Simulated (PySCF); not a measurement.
# C₄H₄F₂Si: core binding energies at several levels of theory, part 3 of 4

PySCF 2.14.0. Atoms count from 0.

### 8 X-ray photoelectron lines: SCAN, X2C

Job settings and geometry (Å):

```
{"job": {"kind": "xps", "basis": "pcX-1"}, "charge": 0, "multiplicity": 1}
F      2.509170    -0.643307    -0.351505
C      1.222693    -0.417944    -0.148073
C      0.322663    -1.300554     0.307905
Si    -1.294744    -0.363486     0.395617
C     -0.552738     1.222984    -0.261659
C      0.745160     0.954291    -0.460852
F      1.655794     1.797206    -0.914844
H      0.588777    -2.325240     0.568007
H     -2.370346    -0.927233    -0.471266
H     -1.810626    -0.231026     1.790189
H     -0.982902     2.203144    -0.467946
```

With the program's defaults for keys left out, this is: delta-SCF UKS SCAN, pcX-1 on the ionised atom, pcseg-1 elsewhere, spin-free X2C.

What it wrote:

```text
ground state, core basis on atom 0 (F), 132 functions
  cycle   1  E = -644.42927749  |g| = 7.37e-01
  cycle   2  E = -644.22265708  |g| = 1.21e+00
  cycle   3  E = -644.51711508  |g| = 2.24e-01
  cycle   4  E = -644.53067179  |g| = 6.99e-02
  cycle   5  E = -644.53166140  |g| = 3.40e-02
  cycle   6  E = -644.53189500  |g| = 5.75e-03
  cycle   7  E = -644.53190576  |g| = 1.78e-03
  cycle   8  E = -644.53190498  |g| = 1.72e-03
  cycle   9  E = -644.53190782  |g| = 2.70e-04
  E(ground) = -644.56715977 Eh
hole in F 1s of atom 0
  cycle   1  E = -618.15001904  |g| = 2.57e+00
  cycle   2  E = -617.10023585  |g| = 2.48e+00
  cycle   3  E = -618.43196678  |g| = 1.01e+00
  cycle   4  E = -618.83723808  |g| = 6.15e-01
  cycle   5  E = -619.01878481  |g| = 1.90e-01
  cycle   6  E = -619.03583822  |g| = 6.45e-02
  cycle   7  E = -619.03767839  |g| = 1.70e-02
  cycle   8  E = -619.03775277  |g| = 9.95e-03
  cycle   9  E = -619.03779891  |g| = 4.25e-03
  cycle  10  E = -619.03781394  |g| = 2.16e-03
  cycle  11  E = -619.03782435  |g| = 1.73e-03
  cycle  12  E = -619.03783359  |g| = 1.73e-03
  cycle  13  E = -619.03783094  |g| = 1.72e-03
  cycle  14  E = -619.03778917  |g| = 1.53e-03
  cycle  15  E = -619.03773287  |g| = 1.76e-03
  cycle  16  E = -619.03773335  |g| = 1.69e-03
  cycle  17  E = -619.03773399  |g| = 1.48e-03
  cycle  18  E = -619.03771547  |g| = 1.46e-03
  cycle  19  E = -619.03770721  |g| = 1.12e-03
  cycle  20  E = -619.03770763  |g| = 1.16e-03
  cycle  21  E = -619.03771090  |g| = 1.18e-03
  cycle  22  E = -619.03771162  |g| = 1.10e-03
  cycle  23  E = -619.03770705  |g| = 2.30e-03
  cycle  24  E = -619.03770533  |g| = 1.71e-03
  cycle  25  E = -619.03768071  |g| = 1.41e-03
  cycle  26  E = -619.03770252  |g| = 4.53e-04
  cycle  27  E = -619.03769635  |g| = 7.35e-04
  cycle  28  E = -619.03770422  |g| = 5.07e-04
  cycle  29  E = -619.03770675  |g| = 4.55e-04
  E(ion) = -619.07849490 Eh   <S^2> = 0.7655   hole on atom = 1.000   binding energy = 693.582 eV
ground state, core basis on atom 1 (C), 132 functions
  cycle   1  E = -644.53572723  |g| = 3.18e-02
  cycle   2  E = -644.53537814  |g| = 4.61e-02
  cycle   3  E = -644.53583578  |g| = 1.44e-02
  cycle   4  E = -644.53588585  |g| = 5.91e-03
  cycle   5  E = -644.53589765  |g| = 1.04e-03
  cycle   6  E = -644.53589594  |g| = 6.03e-04
  cycle   7  E = -644.53589632  |g| = 1.14e-04
  E(ground) = -644.56872383 Eh
hole in C 1s of atom 1
  cycle   1  E = -633.17606810  |g| = 1.51e+00
  cycle   2  E = -630.48115075  |g| = 2.66e+00
  cycle   3  E = -633.48779963  |g| = 7.26e-01
  cycle   4  E = -633.63362063  |g| = 5.34e-01
  cycle   5  E = -633.73748325  |g| = 1.63e-01
  cycle   6  E = -633.74549788  |g| = 9.49e-02
  cycle   7  E = -633.74970378  |g| = 1.94e-02
  cycle   8  E = -633.74992428  |g| = 1.65e-02
  cycle   9  E = -633.75018666  |g| = 9.02e-03
  cycle  10  E = -633.75042190  |g| = 6.34e-03
  cycle  11  E = -633.75059753  |g| = 5.06e-03
  cycle  12  E = -633.75067197  |g| = 2.99e-03
  cycle  13  E = -633.75069309  |g| = 1.63e-03
  cycle  14  E = -633.75070271  |g| = 5.11e-04
  cycle  15  E = -633.75070395  |g| = 3.08e-04
  E(ion) = -633.78349105 Eh   <S^2> = 0.9172   hole on atom = 1.000   binding energy = 293.481 eV
ground state, core basis on atom 2 (C), 132 functions
  cycle   1  E = -644.53488663  |g| = 5.00e-02
  cycle   2  E = -644.53260543  |g| = 1.03e-01
  cycle   3  E = -644.53539680  |g| = 1.40e-02
  cycle   4  E = -644.53544254  |g| = 6.42e-03
  cycle   5  E = -644.53544920  |g| = 1.70e-03
  cycle   6  E = -644.53545108  |g| = 6.71e-04
  cycle   7  E = -644.53544975  |g| = 2.34e-04
  E(ground) = -644.56883068 Eh
hole in C 1s of atom 2
  cycle   1  E = -633.28410127  |g| = 1.51e+00
  cycle   2  E = -632.12901084  |g| = 2.03e+00
  cycle   3  E = -633.69920848  |g| = 5.70e-01
  cycle   4  E = -633.76592319  |g| = 4.22e-01
  cycle   5  E = -633.85729539  |g| = 1.66e-01
  cycle   6  E = -633.87039443  |g| = 6.08e-02
  cycle   7  E = -633.87177744  |g| = 1.81e-02
  cycle   8  E = -633.87194970  |g| = 7.87e-03
  cycle   9  E = -633.87203043  |g| = 4.00e-03
  cycle  10  E = -633.87209382  |g| = 2.87e-03
  cycle  11  E = -633.87214094  |g| = 2.06e-03
  cycle  12  E = -633.87215825  |g| = 1.24e-03
  cycle  13  E = -633.87216118  |g| = 5.75e-04
  cycle  14  E = -633.87216291  |g| = 4.27e-04
  E(ion) = -633.90540454 Eh   <S^2> = 0.8043   hole on atom = 1.000   binding energy = 290.167 eV
ground state, core basis on atom 3 (Si), 144 functions
  cycle   1  E = -644.63191223  |g| = 1.83e-01
  cycle   2  E = -644.63065447  |g| = 7.99e-02
  cycle   3  E = -644.62749674  |g| = 1.30e-01
  cycle   4  E = -644.63231275  |g| = 1.30e-02
  cycle   5  E = -644.63234167  |g| = 5.19e-03
  cycle   6  E = -644.63234772  |g| = 1.33e-03
  cycle   7  E = -644.63234759  |g| = 3.56e-04
  E(ground) = -644.62302707 Eh
hole in Si 1s of atom 3
  cycle   1  E = -575.68966879  |g| = 4.35e+00
  cycle   2  E = -575.73883502  |g| = 2.13e+00
  cycle   3  E = -576.08466867  |g| = 1.07e+00
  cycle   4  E = -576.58588619  |g| = 5.57e-01
  cycle   5  E = -576.72505899  |g| = 1.92e-01
  cycle   6  E = -576.74427334  |g| = 4.01e-02
  cycle   7  E = -576.74505411  |g| = 1.52e-02
  cycle   8  E = -576.74518536  |g| = 3.87e-03
  cycle   9  E = -576.74518849  |g| = 3.45e-03
  cycle  10  E = -576.74519398  |g| = 5.16e-04
  cycle  11  E = -576.74519422  |g| = 4.08e-04
  E(ion) = -576.74544590 Eh   <S^2> = 0.7522   hole on atom = 1.000   binding energy = 1847.043 eV
hole in Si 2p of atom 3
  cycle   1  E = -640.34643682  |g| = 1.23e+00
  cycle   2  E = -640.12234972  |g| = 1.16e+00
  cycle   3  E = -640.51569062  |g| = 5.29e-01
  cycle   4  E = -640.65155378  |g| = 1.79e-01
  cycle   5  E = -640.66535817  |g| = 6.84e-02
  cycle   6  E = -640.66769488  |g| = 2.20e-02
  cycle   7  E = -640.66790485  |g| = 6.36e-03
  cycle   8  E = -640.66791671  |g| = 2.97e-03
  cycle   9  E = -640.66792144  |g| = 3.28e-04
  E(ion) = -640.67064125 Eh   <S^2> = 0.7519   hole on atom = 1.003   binding energy = 107.550 eV
  2p3/2 = 107.361 eV   2p1/2 = 107.983 eV
```

Wall time 35 s (1 thread of Arm Neoverse V1, shared host); peak memory 0.48 GiB.

The holes in one table. −ε is the ground-state orbital energy:

| hole | stands for | environment | ΔSCF (eV; 2p as the shell's mean) | −ε (eV) | ⟨S²⟩ |
| --- | --- | --- | --- | --- | --- |
| F1s on F0 | F0, F6 | vinylic fluorine | 693.58 | 667.4 | 0.766 |
| C1s on C1 | C1, C5 | fully substituted alkene carbon bonded to F | 293.48 (doubtful) | 276.7 | 0.917 |
| C1s on C2 | C2, C4 | alkene CH | 290.17 | 273.8 | 0.804 |
| Si1s on Si3 | Si3 | silicon bonded to 2 C, 2 H, in a 5-membered ring | 1847.04 | 1793.8 | 0.752 |
| Si2p on Si3 | Si3 | silicon bonded to 2 C, 2 H, in a 5-membered ring | 107.57 | 96.7 | 0.752 |

Each hole run stands for the others of its class of like atoms.

Doubtful: the ion did not converge, its hole moved, or its ⟨S²⟩ is well above 0.75.

With the spin-orbit splitting: Si3 2p3/2 107.36, 2p1/2 107.98 eV. The table gives each 2p level as the mean over the whole 2p shell (two parts 2p3/2, one part 2p1/2), which differs a little from the single hole in the log.

### 9 Core holes by ΔSCF: SCAN, X2C

Same as in step 8 but for these lines:

```diff
@@ -1,2 +1,2 @@
-{"job": {"kind": "xps", "basis": "pcX-1"}, "charge": 0, "multiplicity": 1}
+{"job": {"kind": "xps", "basis": "def2-TZVP"}, "charge": 0, "multiplicity": 1}
 F      2.509170    -0.643307    -0.351505
```

Method: delta-SCF UKS SCAN, def2-TZVP on the ionised atom, pcseg-1 elsewhere, spin-free X2C.

What it wrote:

```text
ground state, core basis on atom 0 (F), 139 functions
  cycle   1  E = -644.49119392  |g| = 7.30e-01
  cycle   2  E = -644.28386750  |g| = 1.21e+00
  cycle   3  E = -644.58016530  |g| = 2.15e-01
  cycle   4  E = -644.59255529  |g| = 6.99e-02
  cycle   5  E = -644.59357713  |g| = 3.38e-02
  cycle   6  E = -644.59381037  |g| = 5.73e-03
  cycle   7  E = -644.59382134  |g| = 1.88e-03
  cycle   8  E = -644.59382277  |g| = 1.86e-03
  cycle   9  E = -644.59382001  |g| = 2.30e-04
  E(ground) = -644.62864384 Eh
hole in F 1s of atom 0
  cycle   1  E = -618.20396252  |g| = 2.46e+00
  cycle   2  E = -617.18448697  |g| = 2.26e+00
  cycle   3  E = -618.42476566  |g| = 1.05e+00
  cycle   4  E = -618.91088707  |g| = 5.68e-01
  cycle   5  E = -619.05850037  |g| = 1.98e-01
  cycle   6  E = -619.07715097  |g| = 6.57e-02
  cycle   7  E = -619.07891220  |g| = 2.12e-02
  cycle   8  E = -619.07906066  |g| = 1.02e-02
  cycle   9  E = -619.07911584  |g| = 4.79e-03
  cycle  10  E = -619.07913180  |g| = 1.98e-03
  cycle  11  E = -619.07914225  |g| = 1.65e-03
  cycle  12  E = -619.07915077  |g| = 1.65e-03
  cycle  13  E = -619.07915159  |g| = 1.65e-03
  cycle  14  E = -619.07913371  |g| = 1.59e-03
  cycle  15  E = -619.07905893  |g| = 1.93e-03
  cycle  16  E = -619.07905993  |g| = 1.70e-03
  cycle  17  E = -619.07903809  |g| = 1.53e-03
  cycle  18  E = -619.07903105  |g| = 1.25e-03
  cycle  19  E = -619.07903364  |g| = 1.06e-03
  cycle  20  E = -619.07903214  |g| = 1.15e-03
  cycle  21  E = -619.07903192  |g| = 1.02e-03
  cycle  22  E = -619.07903007  |g| = 1.31e-03
  cycle  23  E = -619.07902514  |g| = 2.16e-03
  cycle  24  E = -619.07902824  |g| = 1.77e-03
  cycle  25  E = -619.07904200  |g| = 6.52e-04
  cycle  26  E = -619.07904569  |g| = 6.24e-04
  cycle  27  E = -619.07904566  |g| = 5.90e-04
  cycle  28  E = -619.07904522  |g| = 5.93e-04
  cycle  29  E = -619.07904348  |g| = 5.45e-04
  cycle  30  E = -619.07903622  |g| = 4.92e-04
  E(ion) = -619.11976950 Eh   <S^2> = 0.7615   hole on atom = 1.000   binding energy = 694.132 eV
ground state, core basis on atom 1 (C), 139 functions
  cycle   1  E = -644.56056412  |g| = 9.83e-02
  cycle   2  E = -644.55640386  |g| = 1.83e-01
  cycle   3  E = -644.56198016  |g| = 1.71e-02
  cycle   4  E = -644.56206027  |g| = 5.47e-03
  cycle   5  E = -644.56206705  |g| = 1.64e-03
  cycle   6  E = -644.56206805  |g| = 5.94e-04
  cycle   7  E = -644.56206917  |g| = 1.83e-04
  E(ground) = -644.59543515 Eh
hole in C 1s of atom 1
  cycle   1  E = -633.20395670  |g| = 1.48e+00
  cycle   2  E = -630.45634518  |g| = 2.55e+00
  cycle   3  E = -633.46372763  |g| = 7.66e-01
  cycle   4  E = -633.64995560  |g| = 5.31e-01
  cycle   5  E = -633.75093850  |g| = 1.67e-01
  cycle   6  E = -633.75876619  |g| = 1.02e-01
  cycle   7  E = -633.76360322  |g| = 1.93e-02
  cycle   8  E = -633.76384685  |g| = 1.70e-02
  cycle   9  E = -633.76414173  |g| = 9.44e-03
  cycle  10  E = -633.76439955  |g| = 6.49e-03
  cycle  11  E = -633.76457001  |g| = 4.12e-03
  cycle  12  E = -633.76462161  |g| = 3.09e-03
  cycle  13  E = -633.76464299  |g| = 1.84e-03
  cycle  14  E = -633.76465166  |g| = 6.18e-04
  cycle  15  E = -633.76465155  |g| = 4.40e-04
  E(ion) = -633.79737899 Eh   <S^2> = 0.9183   hole on atom = 1.000   binding energy = 293.830 eV
ground state, core basis on atom 2 (C), 139 functions
  cycle   1  E = -644.55632492  |g| = 2.25e-02
  cycle   2  E = -644.55589776  |g| = 4.47e-02
  cycle   3  E = -644.55644267  |g| = 7.58e-03
  cycle   4  E = -644.55645635  |g| = 3.17e-03
  cycle   5  E = -644.55645704  |g| = 8.22e-04
  cycle   6  E = -644.55645789  |g| = 3.64e-04
  E(ground) = -644.59024702 Eh
hole in C 1s of atom 2
  cycle   1  E = -633.30394828  |g| = 1.48e+00
  cycle   2  E = -632.15547758  |g| = 1.90e+00
  cycle   3  E = -633.66164340  |g| = 6.29e-01
  cycle   4  E = -633.79180042  |g| = 3.84e-01
  cycle   5  E = -633.86047066  |g| = 1.82e-01
  cycle   6  E = -633.87639525  |g| = 6.13e-02
  cycle   7  E = -633.87786853  |g| = 1.82e-02
  cycle   8  E = -633.87803821  |g| = 8.03e-03
  cycle   9  E = -633.87812469  |g| = 4.11e-03
  cycle  10  E = -633.87818442  |g| = 3.20e-03
  cycle  11  E = -633.87822778  |g| = 2.83e-03
  cycle  12  E = -633.87825596  |g| = 1.20e-03
  cycle  13  E = -633.87826424  |g| = 6.89e-04
  cycle  14  E = -633.87826517  |g| = 5.84e-04
  cycle  15  E = -633.87826435  |g| = 3.23e-04
  E(ion) = -633.91152370 Eh   <S^2> = 0.8039   hole on atom = 1.000   binding energy = 290.583 eV
ground state, core basis on atom 3 (Si), 141 functions
  cycle   1  E = -644.58234159  |g| = 4.65e-02
  cycle   2  E = -644.58154439  |g| = 6.62e-02
  cycle   3  E = -644.58249909  |g| = 2.65e-02
  cycle   4  E = -644.58267631  |g| = 2.88e-03
  cycle   5  E = -644.58267636  |g| = 1.24e-03
  cycle   6  E = -644.58267714  |g| = 5.38e-04
  cycle   7  E = -644.58267653  |g| = 2.23e-04
  E(ground) = -644.57441280 Eh
hole in Si 1s of atom 3
  cycle   1  E = -575.62311372  |g| = 2.95e+00
  cycle   2  E = -575.52000708  |g| = 1.80e+00
  cycle   3  E = -575.93347089  |g| = 1.02e+00
  cycle   4  E = -576.47811299  |g| = 3.97e-01
  cycle   5  E = -576.54202295  |g| = 1.74e-01
  cycle   6  E = -576.55864124  |g| = 3.19e-02
  cycle   7  E = -576.55907696  |g| = 1.12e-02
  cycle   8  E = -576.55911594  |g| = 5.85e-03
  cycle   9  E = -576.55912890  |g| = 1.30e-03
  cycle  10  E = -576.55913024  |g| = 3.16e-04
  E(ion) = -576.56000122 Eh   <S^2> = 0.7521   hole on atom = 1.000   binding energy = 1850.766 eV
hole in Si 2p of atom 3
  cycle   1  E = -640.29812609  |g| = 1.19e+00
  cycle   2  E = -639.99406035  |g| = 1.16e+00
  cycle   3  E = -640.42578005  |g| = 5.85e-01
  cycle   4  E = -640.59746912  |g| = 1.90e-01
  cycle   5  E = -640.61328051  |g| = 7.03e-02
  cycle   6  E = -640.61572749  |g| = 2.41e-02
  cycle   7  E = -640.61598763  |g| = 6.32e-03
  cycle   8  E = -640.61600043  |g| = 2.68e-03
  cycle   9  E = -640.61600267  |g| = 4.10e-04
  E(ion) = -640.62077702 Eh   <S^2> = 0.7518   hole on atom = 1.003   binding energy = 107.584 eV
  2p3/2 = 107.394 eV   2p1/2 = 108.005 eV
```

It took 39 s on 1 thread of Arm Neoverse V1, shared host; peak memory 0.45 GiB.

The holes in one table. −ε is the ground-state orbital energy:

| hole | stands for | environment | ΔSCF (eV; 2p as the shell's mean) | −ε (eV) | ⟨S²⟩ |
| --- | --- | --- | --- | --- | --- |
| F1s on F0 | F0, F6 | vinylic fluorine | 694.13 | 667.8 | 0.761 |
| C1s on C1 | C1, C5 | fully substituted alkene carbon bonded to F | 293.83 (doubtful) | 276.7 | 0.918 |
| C1s on C2 | C2, C4 | alkene CH | 290.58 | 273.8 | 0.804 |
| Si1s on Si3 | Si3 | silicon bonded to 2 C, 2 H, in a 5-membered ring | 1850.77 | 1794.7 | 0.752 |
| Si2p on Si3 | Si3 | silicon bonded to 2 C, 2 H, in a 5-membered ring | 107.60 | 96.7 | 0.752 |

Each hole run stands for the others of its class of like atoms.

Doubtful: the ion did not converge, its hole moved, or its ⟨S²⟩ is well above 0.75.

With the spin-orbit splitting: Si3 2p3/2 107.39, 2p1/2 108.00 eV. The table gives each 2p level as the mean over the whole 2p shell (two parts 2p3/2, one part 2p1/2), which differs a little from the single hole in the log.

(Continued in part 4 of 4.)
